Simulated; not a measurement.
**V2P: a trial structure relaxed**

Where does V2P go from the start given, cubic Laves (C15) type (Fd-3m, No. 227)?

Computed with an electronic-structure code (DFT PBE, scalar-relativistic, plane waves, PAW, unless a step's input says otherwise).

**1. The starting structure**

Symmetry: Fd-3m, No. 227, cubic system. The conventional cell has a = 6.720 Å, b = 6.720 Å, c = 6.720 Å, α = 90.00°, β = 90.00°, γ = 90.00°. V (site symmetry -3m) has 6 V at 2.38 Å and 6 P at 2.79 Å as nearest neighbours. P (site symmetry -43m) is surrounded by 12 V at 2.79 Å.

Coordinates:

```
CELL_PARAMETERS angstrom
0.00000 3.35985 3.35985
3.35985 0.00000 3.35985
3.35985 3.35985 0.00000
ATOMIC_POSITIONS crystal
V 0.62500 0.62500 0.62500
V 0.12500 0.62500 0.62500
V 0.62500 0.62500 0.12500
V 0.62500 0.12500 0.62500
P 0.00000 0.00000 0.00000
P 0.25000 0.25000 0.25000
```

This is candidate A: cubic Laves (C15) type (Fd-3m, No. 227).

**2. Quick check of gap, pressure and forces (candidate A)**

input.yaml reads:

```yaml
crystal:
  lattice:
    - [0.0, 3.3598503623, 3.3598503623]
    - [3.3598503623, 0.0, 3.3598503623]
    - [3.3598503623, 3.3598503623, 0.0]
  atoms:
    - { symbol: V, position: [0.625, 0.625, 0.625], spin: 2.0 }
    - { symbol: V, position: [0.125, 0.625, 0.625], spin: 2.0 }
    - { symbol: V, position: [0.625, 0.625, 0.125], spin: 2.0 }
    - { symbol: V, position: [0.625, 0.125, 0.625], spin: 2.0 }
    - { symbol: P, position: [0.0, 0.0, 0.0] }
    - { symbol: P, position: [0.25, 0.25, 0.25] }
basis:
  ecutwfc: 420
kpoints:
  mp_grid: { grid: [6, 6, 6] }
hamiltonian:
  xc: pbe
scf:
  occupations: { method: gaussian, width: 0.1 }
  lower_state_search: "off"
output:
  forces: true
  stress: true
  eigenvalues: true
  populations: true
magnetization:
  spin_polarized: true
```

Run with:

```console
$ dft run input.yaml --threads 1 --pin off --max-ram 2560MiB --backend cpu --events-out ev --progress --plain --runs-dir out
```

The program printed (excerpt; [...] marks lines left out):

```text
[...]
SCF converged after 17 iterations
Magnetization: -0.0000 μB (31.0000 up, 31.0000 down)
Absolute magnetization: 0.0000 μB (∫|ρ↑−ρ↓|, with the PAW one-centre terms)
Spin contamination: 0.0000 ħ² per cell (⟨S²⟩ above its minimum at these occupations)
Per-site moments (μB) at R_I (Å): [(1.5537302015360415e-7, 0.9800063521686935), (1.5537302033099905e-7, 0.9800063521686935), (1.553730203753846e-7, 0.9800063521686935), (1.5537302046699189e-7, 0.9800063521686935), (-2.0831077308815298e-7, 1.1491593097347774), (-2.0831077303397628e-7, [...]
Free energy (F): -13159.882151 eV
[...]
E sigma→0 (E₀):  -13159.864657 eV
Entropy (-TS):   -0.034988 eV (-5.831 meV/atom)
Fermi energy:    16.839050 eV
[...]
--- Forces (eV/Å), atoms counted from 1 ---
  atom   1  V      0.00000000     0.00000000    -0.00000000
  atom   2  V      0.00000000    -0.00000000     0.00000000
  atom   3  V      0.00000000     0.00000000     0.00000000
  atom   4  V      0.00000000    -0.00000000     0.00000000
  atom   5  P     -0.00000000     0.00000000     0.00000000
  atom   6  P      0.00000000    -0.00000000     0.00000000
[...]
--- Stress (GPa, compression-positive) ---
       10.597962      -0.000000       0.000000
        0.000000      10.597962       0.000000
        0.000000       0.000000      10.597962
  P = ⅓ Tr σ = 10.5980 GPa (105.980 kbar)
--- Band table (eV; the first three rows and the last of 32) ---
[...]
--- Löwdin populations: 6 sites ---
  site symbol       q [e]    m [muB]
     0      V     12.7285     0.0000
     1      V     12.7285     0.0000
     2      V     12.7285     0.0000
     3      V     12.7285     0.0000
     4      P      5.2517    -0.0000
     5      P      5.2517    -0.0000
  spilling = 0.009395 (of n_electrons = 62.000000)
```

It took 14 s on 1 thread of Arm Neoverse V2, shared host; peak memory 0.39 GiB.

By site:

```
atom  Löwdin electrons
  V1             12.73
  V2             12.73
  V3             12.73
  V4             12.73
  P5              5.25
  P6              5.25
```

The Löwdin counts miss 0.58 of the 62 electrons, which the atomic orbitals do not span, so they are no charges.

Read-out: pressure 10.6 GPa, largest force 0.00 eV/Å, gap on this mesh none (metal). Stress or forces are large, so a loose relaxation on a coarse mesh comes first.

**3. A loose first relaxation (candidate A)**

input.yaml reads:

```yaml
crystal:
  lattice:
    - [0.0, 3.3598503623, 3.3598503623]
    - [3.3598503623, 0.0, 3.3598503623]
    - [3.3598503623, 3.3598503623, 0.0]
  atoms:
    - { symbol: V, position: [0.625, 0.625, 0.625] }
    - { symbol: V, position: [0.125, 0.625, 0.625] }
    - { symbol: V, position: [0.625, 0.625, 0.125] }
    - { symbol: V, position: [0.625, 0.125, 0.625] }
    - { symbol: P, position: [0.0, 0.0, 0.0] }
    - { symbol: P, position: [0.25, 0.25, 0.25] }
basis:
  ecutwfc: 420
kpoints:
  mp_grid: { grid: [4, 4, 4] }
hamiltonian:
  xc: pbe
scf:
  occupations: { method: gaussian, width: 0.1 }
  lower_state_search: "off"
output:
  forces: true
  stress: true
  eigenvalues: true
relax:
  adjacent_minimum: "off"
  f_tol: 0.04
  max_steps: 70
  cell: { stress_tol: 0.4 }
```

Run with:

```console
$ dft run input.yaml --threads 1 --pin off --max-ram 2560MiB --backend cpu --events-out ev --progress --plain --runs-dir out
```

The program printed:

```text
Warning: RAYON_NUM_THREADS=1 ignored (pool sized by the plan → 1); use --threads N
Engine: dft, aarch64-unknown-linux-gnu
Pseudopotentials: kind: paw
Pseudopotential: V, paw, valence charge 13, recommended cutoff 420 eV (normal), V.paw
Pseudopotential: P, paw, valence charge 5, recommended cutoff 420 eV (normal), P.paw
Functional definition: PBE
  parameter kappa = 0.804
  parameter beta = 0.06672455060314922
  exchange = pbe_x(kappa = kappa, mu = beta*pi^2/3)
  correlation = pbe_c(beta = beta)
Crystal: 6 atoms, lattice volume = 75.856 Å³
Basis set: ecut = 420 eV, 1459 PW (Γ), exchange–correlation on 64×64×64 points (8 copies of the dense FFT grid, shifted against one another)
Bands: 38, of which v1, the nominal top of the filled ones, is band 31 counted from 1 (30 counted from 0)
Symmetry: 48 space group operations
Space group: Fd-3m (ITA 227), of the structure as read, at distance tolerance 4.2e-5 Å
k-points: 8 of 64
Non-local potential: V, projectors of the file, l = 0: 3, l = 1: 2, l = 2: 3, l = 3: 1
Non-local potential: P, projectors of the file, l = 0: 2, l = 1: 2, l = 2: 2
PAW form: soft (Blöchl's): semilocal exchange-correlation on the pseudo side does not see the compensation charge
PAW one-centre angular grid: V, 590 points (default); XC on 64 Gauss nodes
PAW one-centre angular grid: P, 110 points (default); XC on 64 Gauss nodes
Initial density: superposition of atomic densities (neutral atoms: chi_scale 0, normalization atom), corrected by the library's trained network
Initial wavefunctions: pseudopotential atomic-orbital guess
Functional: x = pbe(κ = 0.804, μ = 0.2195149727645171), c = pbe(β = 0.06672455060314922)
SCF iter   1: F=—  HF=-13159.835323 eV  |F-HF|=—  |Δ(HF+E_count)|=         —  Δρ=1.64e-2  dr2=1.79e-1  ethr=1.77e-3  ⟨swp⟩=5.8  Hψ=1086  notcnv=0
preconditioner: auto → Kerker (q_TF=auto, 2.638 Å⁻¹)  [metal: Δε(μ)=0.063 eV  Ē_g=5.198 eV  σ=0.100 eV  W_gap=0.33  n_scr=14 (ndim 8)  ℏωp=23.4 eV  f_vac=0.000  D(μ)=6.39/eV (n_scr^D=64)]
SCF iter   2: F=—  HF=-13159.788489 eV  |F-HF|=—  |Δ(HF+E_count)|=   4.68e-2  Δρ=6.25e-3  dr2=2.79e-2  ethr=2.88e-4  ⟨swp⟩=1.8  Hψ=383  notcnv=0  defer=5
preconditioner: auto → none  [insulator: Δε(μ)=0.108 eV  Ē_g=5.212 eV  σ=0.100 eV  W_gap=0.55  n_scr=14 (ndim 8)  ℏωp=23.4 eV  f_vac=0.000  D(μ)=5.78/eV (n_scr^D=58)  ε∞_Penn≈21.1]
SCF iter   3: F=—  HF=-13159.780706 eV  |F-HF|=—  |Δ(HF+E_count)|=   7.78e-3  Δρ=1.12e-3  dr2=4.00e-4  ethr=4.50e-5  ⟨swp⟩=2.1  Hψ=393  notcnv=0  defer=5
SCF iter   4: F=—  HF=-13159.780725 eV  |F-HF|=—  |Δ(HF+E_count)|=   1.91e-5  Δρ=4.98e-4  dr2=1.21e-4  ethr=6.45e-7  ⟨swp⟩=2.0  Hψ=548  notcnv=0  defer=5
SCF iter   5: F=—  HF=-13159.780703 eV  |F-HF|=—  |Δ(HF+E_count)|=   2.24e-5  Δρ=8.05e-5  dr2=2.11e-6  ethr=1.96e-7  ⟨swp⟩=2.0  Hψ=513  notcnv=0  defer=5
SCF iter   6: F=—  HF=-13159.780701 eV  |F-HF|=—  |Δ(HF+E_count)|=   2.59e-6  Δρ=2.55e-5  dr2=1.01e-6  ethr=3.41e-9  ⟨swp⟩=2.0  Hψ=416  notcnv=0  defer=4
SCF iter   7: F=-13159.780700 eV  HF=-13159.780700 eV  |F-HF|=4.72e-9  |Δ(HF+E_count)|=   1.87e-7  Δρ=3.32e-6  dr2=6.62e-9  ethr=1.61e-10  ⟨swp⟩=6.0  Hψ=1177  notcnv=0
SCF 1 converged in 7 iterations: F = -13159.780700 eV  dr2 = 6.62e-9
relax step   1: F+E_penalty+E_count = -13159.78070031 eV  Δ(F+E_penalty+E_count) = +0.000e0 eV  max|allowed force component| = 4.318e-17 eV/Å  Δτ_max = 0.0000 Å  P = +11.477 GPa  Ω = 75.856 Å³  (7 SCF iters, dr2 threshold 1.00e-7 eV, accepted)
Crystal: 6 atoms, lattice volume = 79.584 Å³
Basis set: ecut = 420 eV, 1471 PW (Γ), exchange–correlation on 64×64×64 points (8 copies of the dense FFT grid, shifted against one another)
Initial density: handed on by an earlier stage of this run
Initial wavefunctions: those handed on with the density
iter 1 solved again at ethr=2.15e-4 eV; its pass at ethr=3.10e-3 eV (dr2=1.33e-1 eV) is discarded
SCF iter   1: F=—  HF=-13159.966815 eV  |F-HF|=—  |Δ(HF+E_count)|=         —  Δρ=7.97e-3  dr2=1.33e-1  ethr=2.15e-4  ⟨swp⟩=1.0  Hψ=1425  notcnv=0
preconditioner: auto → Resta (q_TF=auto, 2.617 Å⁻¹)  ε∞=21.2  [insulator: Δε(μ)=0.150 eV  Ē_g=5.072 eV  σ=0.100 eV  W_gap=0.71  n_scr=26 (ndim 8)  ℏωp=22.8 eV  f_vac=0.000  D(μ)=5.09/eV (n_scr^D=58)  ε∞_Penn≈21.2]
SCF iter   2: F=—  HF=-13159.948491 eV  |F-HF|=—  |Δ(HF+E_count)|=   1.83e-2  Δρ=2.94e-3  dr2=2.15e-2  ethr=2.14e-4  ⟨swp⟩=2.0  Hψ=438  notcnv=0
SCF iter   3: F=—  HF=-13159.944206 eV  |F-HF|=—  |Δ(HF+E_count)|=   4.28e-3  Δρ=7.71e-4  dr2=9.38e-4  ethr=3.47e-5  ⟨swp⟩=2.0  Hψ=392  notcnv=0
SCF iter   4: F=—  HF=-13159.944001 eV  |F-HF|=—  |Δ(HF+E_count)|=   2.05e-4  Δρ=2.75e-4  dr2=4.20e-5  ethr=1.51e-6  ⟨swp⟩=2.0  Hψ=412  notcnv=0
SCF iter   5: F=—  HF=-13159.944038 eV  |F-HF|=—  |Δ(HF+E_count)|=   3.66e-5  Δρ=5.50e-5  dr2=1.88e-6  ethr=6.77e-8  ⟨swp⟩=2.6  Hψ=441  notcnv=0
SCF iter   6: F=-13159.944038 eV  HF=-13159.944038 eV  |F-HF|=3.03e-8  |Δ(HF+E_count)|=   2.24e-7  Δρ=1.37e-5  dr2=1.07e-7  ethr=9.68e-10  ⟨swp⟩=6.2  Hψ=1197  notcnv=0
SCF 2 converged in 6 iterations: F = -13159.944038 eV  dr2 = 1.07e-7
relax step   2: F+E_penalty+E_count = -13159.94403778 eV  Δ(F+E_penalty+E_count) = -1.633e-1 eV  max|allowed force component| = 2.128e-16 eV/Å  Δτ_max = 0.0000 Å  P = +3.104 GPa  Ω = 79.584 Å³  energy of the carried Pulay correction = -2.217e-3 eV  (6 SCF iters, dr2 threshold 6.00e-7 eV, accepted)
Crystal: 6 atoms, lattice volume = 81.060 Å³
Basis set: ecut = 420 eV, 1591 PW (Γ), exchange–correlation on 64×64×64 points (8 copies of the dense FFT grid, shifted against one another)
iter 1 solved again at ethr=2.98e-5 eV; its pass at ethr=3.10e-3 eV (dr2=1.85e-2 eV) is discarded
SCF iter   1: F=—  HF=-13159.961800 eV  |F-HF|=—  |Δ(HF+E_count)|=         —  Δρ=2.93e-3  dr2=1.83e-2  ethr=2.98e-5  ⟨swp⟩=1.0  Hψ=1322  notcnv=0
preconditioner: auto → Kerker (q_TF=auto, 2.609 Å⁻¹)  [metal: Δε(μ)=0.089 eV  Ē_g=4.964 eV  σ=0.100 eV  W_gap=0.47  n_scr=26 (ndim 8)  ℏωp=22.6 eV  f_vac=0.000  D(μ)=5.28/eV (n_scr^D=58)]
SCF iter   2: F=—  HF=-13159.959438 eV  |F-HF|=—  |Δ(HF+E_count)|=   2.36e-3  Δρ=1.21e-3  dr2=3.73e-3  ethr=2.96e-5  ⟨swp⟩=1.8  Hψ=313  notcnv=0
SCF iter   3: F=—  HF=-13159.958717 eV  |F-HF|=—  |Δ(HF+E_count)|=   7.21e-4  Δρ=3.20e-4  dr2=1.81e-4  ethr=6.02e-6  ⟨swp⟩=2.0  Hψ=390  notcnv=0
SCF iter   4: F=—  HF=-13159.958684 eV  |F-HF|=—  |Δ(HF+E_count)|=   3.34e-5  Δρ=1.26e-4  dr2=8.83e-6  ethr=2.92e-7  ⟨swp⟩=2.0  Hψ=412  notcnv=0
iter 5 did not close the SCF: its close was put off for the readings that it lacked (scf_convergence_deferred on its scf_iter line)
SCF iter   5: F=-13159.958683 eV  HF=-13159.958683 eV  |F-HF|=7.40e-8  |Δ(HF+E_count)|=   6.82e-8  Δρ=2.41e-5  dr2=3.59e-7  ethr=1.42e-8  ⟨swp⟩=2.8  Hψ=462  notcnv=0
SCF iter   6: F=-13159.958683 eV  HF=-13159.958683 eV  |F-HF|=1.51e-8  |Δ(HF+E_count)|=   2.86e-8  Δρ=7.90e-6  dr2=4.23e-8  ethr=5.79e-10  ⟨swp⟩=2.8  Hψ=1176  notcnv=0
SCF 3 converged in 6 iterations: F = -13159.958683 eV  dr2 = 4.23e-8
relax step   3: F+E_penalty+E_count = -13159.95868344 eV  Δ(F+E_penalty+E_count) = -1.465e-2 eV  max|allowed force component| = 1.634e-16 eV/Å  Δτ_max = 0.0000 Å  P = +0.302 GPa  Ω = 81.060 Å³  energy of the carried Pulay correction = -3.066e-3 eV  (6 SCF iters, dr2 threshold 6.00e-7 eV, accepted)
Basis set: ecut = 420 eV, 1591 PW (Γ), exchange–correlation on 72×72×72 points (8 copies of the dense FFT grid, shifted against one another)
Initial wavefunctions: pseudopotential atomic-orbital guess (no wavefunctions were taken with the density)
iter 1 solved again at ethr=1.14e-7 eV; its pass at ethr=3.10e-3 eV (dr2=7.09e-5 eV) is discarded
SCF iter   1: F=—  HF=-13159.962057 eV  |F-HF|=—  |Δ(HF+E_count)|=         —  Δρ=2.53e-4  dr2=2.13e-6  ethr=1.14e-7  ⟨swp⟩=3.2  Hψ=1879  notcnv=0
preconditioner: auto → Kerker (q_TF=auto, 2.609 Å⁻¹)  [metal: Δε(μ)=0.074 eV  Ē_g=4.944 eV  σ=0.100 eV  W_gap=0.40  n_scr=26 (ndim 8)  ℏωp=22.6 eV  f_vac=0.000  D(μ)=5.33/eV (n_scr^D=58)]
SCF iter   2: F=—  HF=-13159.962126 eV  |F-HF|=—  |Δ(HF+E_count)|=   6.92e-5  Δρ=1.31e-4  dr2=9.18e-7  ethr=3.43e-9  ⟨swp⟩=2.0  Hψ=518  notcnv=0
SCF iter   3: F=—  HF=-13159.962149 eV  |F-HF|=—  |Δ(HF+E_count)|=   2.29e-5  Δρ=1.73e-5  dr2=2.45e-8  ethr=1.48e-9  ⟨swp⟩=2.0  Hψ=370  notcnv=0
iter 4 did not close the SCF: its close was put off for the readings that it lacked (scf_convergence_deferred on its scf_iter line)
SCF iter   4: F=-13159.962150 eV  HF=-13159.962150 eV  |F-HF|=1.84e-9  |Δ(HF+E_count)|=   3.10e-7  Δρ=1.91e-6  dr2=2.06e-9  ethr=3.96e-11  ⟨swp⟩=2.0  Hψ=521  notcnv=0
iter 5 did not close the SCF: its close was put off for the readings that it lacked (scf_convergence_deferred on its scf_iter line)
SCF iter   5: F=-13159.962150 eV  HF=-13159.962150 eV  |F-HF|=7.28e-12  |Δ(HF+E_count)|=   2.77e-9  Δρ=6.82e-7  dr2=2.78e-10  ethr=3.32e-12  ⟨swp⟩=2.0  Hψ=553  notcnv=0
SCF iter   6: F=-13159.962150 eV  HF=-13159.962150 eV  |F-HF|=5.46e-12  |Δ(HF+E_count)|=  1.38e-10  Δρ=1.06e-7  dr2=4.26e-12  ethr=1.00e-12  ⟨swp⟩=2.0  Hψ=777  notcnv=0
SCF 4 converged in 6 iterations: F = -13159.962150 eV  dr2 = 4.26e-12
relax step   4: F+E_penalty+E_count = -13159.96214967 eV  Δ(F+E_penalty+E_count) = -3.466e-3 eV  max|allowed force component| = 2.159e-16 eV/Å  Δτ_max = 0.0000 Å  P = +0.328 GPa  Ω = 81.060 Å³  stress off target by 3.28e-1 GPa  SCF on the basis re-selected at this cell (its energy is not comparable with the rows above)  (6 SCF iters)
basis re-selected at this cell: Δ(F+E_penalty+E_count) = -3.466e-3 eV, ΔP = +0.026 GPa vs the last step (what re-selecting the basis moved, of the pressure what is left beyond the Pulay correction that the steps carried, after the strain that the cell walked since its last selection, with what the two solves' SCF thresholds leave and, on support functions, any second-order correction that the steps lacked; it is no measure of the basis error at this ecutwfc). The dense FFT grid was sized anew with the basis: this SCF ran on 36×36×36 points, the steps before it on 32×32×32, so part of this shift can come from that change (see relax.cell in the input reference). This SCF's stress stands 3.28e-1 GPa from its target on what of the cell is left free (relax.cell.stress_tol is 4.00e-1 GPa) and its largest allowed force component is 2.16e-16 eV/Å (relax.f_tol is 4.00e-2 eV/Å): within both
SCF converged after 6 iterations
Free energy (F): -13159.962150 eV
Harris-Foulkes:  -13159.962150 eV  (|F-HF|=5.46e-12)
Internal energy: -13159.935488 eV  (E = F + TS)
E sigma→0 (E₀):  -13159.948819 eV
Entropy (-TS):   -0.026661 eV (-4.444 meV/atom)
Fermi energy:    15.507968 eV
--- Per-component energies (eV) ---
  E_band       = -566.247116
  E_kinetic    = 1496.833415
  E_local      = -4906.135344  (includes V_loc(G=0)·N_el)
  E_nonlocal   = -106.753648
  E_hartree    = 2277.467320
  E_xc         = -646.479875
  E_vxc        = -785.699027  (∫ρ·V_xc dr)
  E_paw        = -5597.489324  (= ΣΔE_a)
  E_vpaw       = -819.428218  (= ΣTr[D̂ρ^β])
  E_aug_tail   = 0.001083  (compensation charges beyond the density's cutoff)
  E_ewald      = -5677.379115
  E_smearing   = -0.026661  (= −TS)
  E_closure    = -0.000000  (closes the sum)
  Σ components = -13159.962150   (vs F -13159.962150, Δ=0.00e0)
--- Forces (eV/Å), atoms counted from 1 ---
  atom   1  V      0.00000000    -0.00000000    -0.00000000
  atom   2  V      0.00000000    -0.00000000    -0.00000000
  atom   3  V     -0.00000000     0.00000000     0.00000000
  atom   4  V      0.00000000     0.00000000     0.00000000
  atom   5  P      0.00000000     0.00000000     0.00000000
  atom   6  P     -0.00000000    -0.00000000    -0.00000000
  max |Σ_I F_I| component: 3.70e-17 eV/Å
--- Stress (GPa, compression-positive) ---
        0.327600       0.000000       0.000000
        0.000000       0.327600       0.000000
        0.000000      -0.000000       0.327600
  P = ⅓ Tr σ = 0.3276 GPa (3.276 kbar)
--- Band table (eV; the first three rows and the last of 8) ---
  k-point 0: bands = ["-48.5846", "-48.2342", "-48.2342", "-48.2342", "-23.2549", "-22.7251", "-22.7251", "-22.7251", "-22.5479", "-22.5479", "-21.9474", "-21.9474", "-21.9474", "-21.5068", "-21.5068", "-21.5068", "2.4344", "7.3308", "10.0889", "10.0889", "10.0889", "10.7323", "12.7344", "12.7344", "12.7344", "13.2028", "13.2028", "13.2028", "13.9805", "13.9805", "17.4373", "17.4373", "17.4373", "17.5667", "17.5667", "17.5667", "17.6520", "17.6520"]
  k-point 1: bands = ["-48.5488", "-48.2720", "-48.2343", "-48.2343", "-23.1146", "-22.6696", "-22.6696", "-22.6660", "-22.4993", "-22.4993", "-22.0359", "-22.0359", "-21.9473", "-21.7322", "-21.5312", "-21.5312", "2.8819", "6.2045", "10.3126", "10.3126", "10.4867", "11.4556", "12.3105", "12.4351", "12.4351", "13.5249", "13.5249", "13.9207", "14.4903", "14.4903", "16.1658", "16.1658", "16.8157", "17.3747", "17.4052", "17.4052", "17.5887", "17.5887"]
  k-point 2: bands = ["-48.4987", "-48.3240", "-48.2344", "-48.2344", "-22.9872", "-22.6369", "-22.6369", "-22.4307", "-22.3215", "-22.3215", "-22.2350", "-22.2350", "-22.1208", "-21.9471", "-21.5513", "-21.5513", "3.6146", "5.1473", "9.6924", "10.5817", "10.5817", "12.1758", "12.2748", "12.2748", "13.6385", "13.6385", "14.3280", "14.8432", "15.2197", "15.2197", "15.3760", "15.3760", "15.3976", "16.2764", "17.2079", "17.2079", "17.3136", "17.4656"]
  k-point 7: bands = ["-48.4119", "-48.4119", "-48.2346", "-48.2346", "-22.6632", "-22.6632", "-22.5607", "-22.5607", "-22.3044", "-22.3044", "-22.2767", "-22.2767", "-22.0581", "-22.0581", "-21.6389", "-21.6389", "4.4435", "4.4435", "9.4460", "9.4460", "12.0236", "12.0236", "13.1782", "13.1782", "13.5006", "13.5006", "14.0108", "14.0108", "14.8812", "14.8812", "15.7504", "15.7504", "16.2928", "16.2928", "16.5503", "16.5503", "16.5791", "16.5791"]
--- Relaxed structure (3 steps of the walk, 3 accepted, 1 SCFs on fresh bases) ---
  F+E_penalty+E_count = -13159.96214967 eV   max|allowed force component| = 2.159e-16 eV/Å   (the final SCF, on the basis selected at the relaxed cell)
  cell:  # Å, volume = 81.0602 Å³
    - [1.082766556990313e-34, 3.4349932345867282, 3.4349932345867282]
    - [3.4349932345867282, -9.935975464146399e-34, 3.4349932345867282]
    - [3.4349932345867282, 3.4349932345867282, 2.563609054050594e-34]
  atoms:
    - { symbol: V, position: [0.625, 0.625, 0.625] }
    - { symbol: V, position: [0.1250000000000001, 0.625, 0.625] }
    - { symbol: V, position: [0.625, 0.625, 0.1250000000000001] }
    - { symbol: V, position: [0.625, 0.1250000000000001, 0.625] }
    - { symbol: P, position: [1.8725152829003333e-33, -2.9341645727590043e-33, -6.412887161463514e-34] }
    - { symbol: P, position: [0.25, 0.25, 0.25] }
```

It took 7.4 s on 1 thread of Arm Neoverse V2, shared host; peak memory 0.35 GiB.

Step by step:

| step | energy from step 1 (eV/cell) | largest force component (eV/Å) | pressure (GPa) | volume (Å³) |
| --- | --- | --- | --- | --- |
| 1 | 0.0000 | 0.0000 | 11.48 | 75.86 |
| 2 | -0.1633 | 0.0000 | 3.10 | 79.58 |
| 3 | -0.1780 | 0.0000 | 0.30 | 81.06 |
| 4 | -0.1815 | 0.0000 | 0.33 | 81.06 |

Step 1 is the start. Step 4 repeats the geometry before it on a plane-wave basis chosen anew for that cell, so its energy need not be comparable with the rows above.

Lengths and angles in the start's conventional setting:

|  | before | after | change |
| --- | --- | --- | --- |
| a (Å) | 6.720 | 6.870 | +2.2 % |
| b (Å) | 6.720 | 6.870 | +2.2 % |
| c (Å) | 6.720 | 6.870 | +2.2 % |
| volume (Å³/atom) | 12.64 | 13.51 | +6.9 % |
| shortest distance (Å) | 2.376 | 2.429 | +2.2 % |
| space group (0.01 Å) | Fd-3m | Fd-3m | same |

The run keeps the 48 symmetry operations of the start, so it could not have lowered the symmetry.

(Continued in part 2 of 2.)
